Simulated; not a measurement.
# The Nb-H system: small convex hull from a Python script

Aim: a small convex hull, for the Nb-H system, run from a script.

The COD entry's cell or inner coordinates are ideal or old and differ from later refinements, so a difference from it is no clean test against experiment.

Program: an electronic-structure code through its Python package. Level of theory: DFT PBE, plane waves, PAW. These are calculated values, not measurements.

### 1 The structure

NbH2 Fm-3m: It takes space group Fm-3m (No. 225, cubic). Conventional cell: a = 4.563 Å, b = 4.563 Å, c = 4.563 Å, α = 90.00°, β = 90.00°, γ = 90.00°. Nb (site symmetry m-3m) has 8 H at 1.98 Å as nearest neighbours. H (site symmetry -43m) has 4 Nb at 1.98 Å as nearest neighbours.

NbH Cmme: Symmetry: Cmme, No. 67, orthorhombic system. Conventional cell: a = 3.691 Å, b = 4.786 Å, c = 4.804 Å, α = 90.00°, β = 90.00°, γ = 90.00°. Nb (site symmetry mm2) has 4 H at 1.99 Å as nearest neighbours. H (site symmetry 222) is surrounded by 2 H at 1.85 Å and 4 Nb at 1.99 Å.

Nb Im-3m: It takes space group Im-3m (No. 229, cubic). Conventional cell: a = 3.328 Å, b = 3.328 Å, c = 3.328 Å, α = 90.00°, β = 90.00°, γ = 90.00°. Around Nb (site symmetry m-3m) lie 8 Nb at 2.88 Å.

H in a box: Symmetry: Pmmm, No. 47, orthorhombic system. The conventional cell has a = 9.000 Å, b = 9.500 Å, c = 10.000 Å, α = 90.00°, β = 90.00°, γ = 90.00°. Around H (site symmetry mm2) lie 1 H at 0.75 Å.

nbh2_nbh2_fm_3m.vasp, read by the script:

```text
NbH2
1.0
   0.00000000    2.28150000    2.28150000
   2.28150000    0.00000000    2.28150000
   2.28150000    2.28150000    0.00000000
Nb H
1 2
Direct
   0.00000000    0.00000000    0.00000000
   0.25000000    0.25000000    0.25000000
   0.75000000    0.75000000    0.75000000
```

Input file nbh2_nbh_cmme.xyz:

```xyz
4
Lattice="1.84536657 -2.39320053 0.0 1.84536657 2.39320053 0.0 0.0 0.0 4.80422915" Properties=species:S:1:pos:R:3 pbc="T T T"
Nb    1.84536657   -1.19660027    1.29156358
Nb    1.84536657    1.19660027    3.51266557
H     0.92268328    0.00000000    0.00000000
H     2.76804986   -0.00000000    0.00000000
```

nbh2_nb.xyz, read by the script:

```xyz
1
Lattice="-1.66395 1.66395 1.66395 1.66395 -1.66395 1.66395 1.66395 1.66395 -1.66395" Properties=species:S:1:pos:R:3 pbc="T T T"
Nb    0.00000000    0.00000000    0.00000000
```

Input file nbh2_h2.cif:

```cif
data_H
_cell_length_a 9.000000
_cell_length_b 9.500000
_cell_length_c 10.000000
_cell_angle_alpha 90.00000
_cell_angle_beta 90.00000
_cell_angle_gamma 90.00000
_symmetry_space_group_name_H-M 'P 1'
_symmetry_Int_Tables_number 1
loop_
_symmetry_equiv_pos_as_xyz
'x, y, z'
loop_
_atom_site_label
_atom_site_type_symbol
_atom_site_fract_x
_atom_site_fract_y
_atom_site_fract_z
H1 H    0.500000    0.500000    0.462500
H2 H    0.500000    0.500000    0.537500
```

### 2 The script

The input, run_hull.py:

```python
"""Stability of Nb-H compounds against each other, after relaxing atoms and volume at fixed cell shape."""

from collections import Counter
import warnings

import dft as az
from ase.io import read
import matplotlib.pyplot as plt
import numpy as np
from scipy.spatial import ConvexHull
from tabulate import tabulate

params = {
    "cutoff_ev": 630,
    "xc": "PBE",
    "scf_tol": 1e-05,
    "kspacing": 0.39,
    "occupations": "fermi_dirac",
    "width_ev": 0.02,
}

GASES = {"H2"}


def run_phase(name, crystal):
    calc = (
        crystal.calculation()
        .accuracy("low")
        .basis(params["cutoff_ev"])
        .functional(params["xc"])
        .scf(tolerance=params["scf_tol"])
        .eigensolver("davidson", mixed_precision=False)
        .kpoints(spacing=params["kspacing"])
        .occupations(params["occupations"], width=params["width_ev"])
    )
    if name in GASES:
        return calc.kpoints(1, 1, 1).relax(force_tolerance=0.01).run(threads=1)
    calc = calc.relax(force_tolerance=0.01, fix_cell=["shape"])
    return calc.run(threads=1)


def counts(outcome):
    return Counter(site.symbol for site in outcome.lattice.sites)

def formation_energy(outcome, mu):
    n = counts(outcome)
    return (outcome.report["energy_sigma0_ev"] - sum(k * mu[element] for element, k in n.items())) / sum(n.values())

warnings.simplefilter("ignore")

phases = {}
atoms = read("nbh2_nbh2_fm_3m.vasp", format="vasp")
nbh2_fm_3m = az.Crystal.from_ase(atoms)
phases["NbH2 Fm-3m"] = nbh2_fm_3m
nbh_cmme = az.Crystal.from_extxyz("nbh2_nbh_cmme.xyz")
phases["NbH Cmme"] = nbh_cmme
nb = az.Crystal.from_extxyz("nbh2_nb.xyz")
phases["Nb"] = nb
atoms = read("nbh2_h2.cif")
h2 = az.Crystal.from_ase(atoms)
phases["H2"] = h2

done = {}
for name, crystal in phases.items():
    done[name] = run_phase(name, crystal)
    print(f"{name}: {done[name].report['energy_sigma0_ev']:.4f} eV, {len(done[name].lattice.sites)} atoms")

# chemical potentials of the elements at zero temperature
references = {"Nb": "Nb", "H": "H2"}
mu = {element: done[name].report["energy_sigma0_ev"] / len(done[name].lattice.sites) for element, name in references.items()}
points = sorted((counts(o)["H"] / len(o.lattice.sites), formation_energy(o, mu), name) for name, o in done.items())

xy = np.array([(x, e) for x, e, _ in points] + [(0.5, 10.0)])
hull = sorted(tuple(xy[i]) for i in ConvexHull(xy).vertices if xy[i, 1] < 5)
rows = [(name, x, e, e - np.interp(x, *zip(*hull))) for x, e, name in points]
print(tabulate(rows, headers=["phase", "x(H)", "E_form (eV/atom)", "above hull (eV/atom)"], floatfmt=".4f", tablefmt="github"))
print("on the hull of these phases:", ", ".join(row[0] for row in rows if row[3] < 1e-6))
stable = [row for row in rows if row[3] < 1e-6]
plt.figure(figsize=(4.5, 3.2))
plt.plot([row[1] for row in stable], [row[2] for row in stable], "k-o")
plt.plot([row[1] for row in rows], [row[2] for row in rows], "r.")
plt.xlabel("fraction of H")
plt.ylabel("formation energy (eV/atom)")
plt.tight_layout()
plt.savefig("hull.png", dpi=100)
```

### 3 The run

The run is started by

```sh
$ python run_hull.py
```

What it wrote:

```text
NbH2 Fm-3m: -4584.7711 eV, 3 atoms
NbH Cmme: -9136.9987 eV, 4 atoms
Nb: -4552.2552 eV, 1 atoms
H2: -31.7489 eV, 2 atoms
| phase      |   x(H) |   E_form (eV/atom) |   above hull (eV/atom) |
|------------|--------|--------------------|------------------------|
| Nb         | 0.0000 |             0.0000 |                 0.0000 |
| NbH Cmme   | 0.5000 |            -0.1849 |                 0.0069 |
| NbH2 Fm-3m | 0.6667 |            -0.2557 |                 0.0000 |
| H2         | 1.0000 |             0.0000 |                 0.0000 |
on the hull of these phases: Nb, NbH2 Fm-3m, H2
```

Run time: 18 s. Hardware: 1 thread of Arm Neoverse V2, shared host; peak memory 0.72 GiB.

### 4 What each run gave

From the records of these 4 runs:

```
run          system  space group at the end  k spacing     k mesh  energy (eV/atom)  from the elements (meV/atom)  SCF cycles in all  CPU time (s)
  1  NbH2 (3 atoms)                   Fm-3m       0.39    not set        -1528.2570                        -255.7                 12           1.8
  2   NbH (4 atoms)                    Cmme       0.39    not set        -2284.2497                        -184.9                 30            10
  3     Nb (1 atom)                   Im-3m       0.39    not set        -4552.2552                           0.0                 15           1.4
  4     H (2 atoms)                    Pmmm    not set  [1, 1, 1]          -15.8744                           0.0                  6           3.2
```

Energies are extrapolated to zero smearing width, as in the script. Totals carry meaning only in balanced differences at one level of theory.

### 5 Path of the relaxation of run 2

Relaxation path:

```csv
step,energy from step 1 (eV/cell),largest force component (eV/Å),pressure (GPa),volume (Å³)
1,0.0000,0.0060,-1.57,42.43
2,0.0187,0.3765,4.86,41.02
3,-0.0018,0.0011,-0.07,42.08
4,-0.0018,0.0000,0.00,42.07
5,-0.0018,0.0001,0.00,42.07
```

Step 1 is the start. Step 5 repeats the geometry before it on a plane-wave basis chosen anew for that cell, so its energy need not be comparable with the rows above. Step 2 was tried and not accepted.

Lengths and angles in the start's conventional setting:

|  | before | after | change |
| --- | --- | --- | --- |
| a (Å) | 3.691 | 3.680 | -0.3 % |
| b (Å) | 4.786 | 4.773 | -0.3 % |
| c (Å) | 4.804 | 4.790 | -0.3 % |
| volume (Å³/atom) | 10.61 | 10.52 | -0.9 % |
| shortest distance (Å) | 1.845 | 1.840 | -0.3 % |
| space group (0.01 Å) | Cmme | Cmme | same |

The run keeps the 8 symmetry operations of the start, so it could not have lowered the symmetry.

### 6 How the relaxation of run 3 went

Relaxation path:

| step | energy from step 1 (eV/cell) | largest force component (eV/Å) | pressure (GPa) | volume (Å³) |
| --- | --- | --- | --- | --- |
| 1 | 0.0000 | 0.0000 | -1.88 | 18.43 |
| 2 | 0.0041 | 0.0000 | 4.15 | 17.75 |
| 3 | -0.0014 | 0.0000 | -0.15 | 18.21 |
| 4 | -0.0014 | 0.0000 | 0.00 | 18.19 |
| 5 | -0.0014 | 0.0000 | 0.00 | 18.19 |

Step 1 is the start. Step 5 repeats the geometry before it on a plane-wave basis chosen anew for that cell, so its energy need not be comparable with the rows above. Step 2 was tried and not accepted.

Lengths and angles in the start's conventional setting:

|  | before | after | change |
| --- | --- | --- | --- |
| a (Å) | 3.328 | 3.314 | -0.4 % |
| b (Å) | 3.328 | 3.314 | -0.4 % |
| c (Å) | 3.328 | 3.314 | -0.4 % |
| volume (Å³/atom) | 18.43 | 18.19 | -1.3 % |
| shortest distance (Å) | 2.882 | 2.870 | -0.4 % |
| space group (0.01 Å) | Im-3m | Im-3m | same |

Forces and stress were held to the start's 48 operations: a distortion of lower symmetry was not tested.

### 7 Outcome

| quantity | value |
| --- | --- |
| on the hull of these phases | Nb, NbH2 Fm-3m, H2 |
| runs compared | 4 |
| energy of NbH2 (run 1) from the elements | -256 meV/atom |
| energy of NbH (run 2) from the elements | -185 meV/atom |

**Reading.** Among these few phases the hull runs through Nb, NbH2 Fm-3m, H2; other phases, not tried, may lie lower. NbH2 lies 256 meV/atom below its elements, the most of the cells tried. The dearest, run 2 (NbH (4 atoms)), took some 7.5 times as long as run 3 (Nb (1 atom)). In run 2, over 2 moves the cell shrank by 0.9 % in volume, and the space group stayed Cmme. In run 3, the volume shrank by 1.3 % over 2 moves, and the space group stayed Im-3m. Reading the output:
- No spin polarisation was allowed.
- For the metals among these cells the mesh is coarse, so their volumes and pressures are rough.
- The program warned that this SCF threshold is loose for forces or stresses.
- Atoms and volume are relaxed with the cell's shape held, which in cells of lower than cubic symmetry can hide stresses and shift volumes.
- Differences under about 40 meV an atom lie within the error of mesh and functional, so such verdicts may flip; only the cells listed enter the hull.
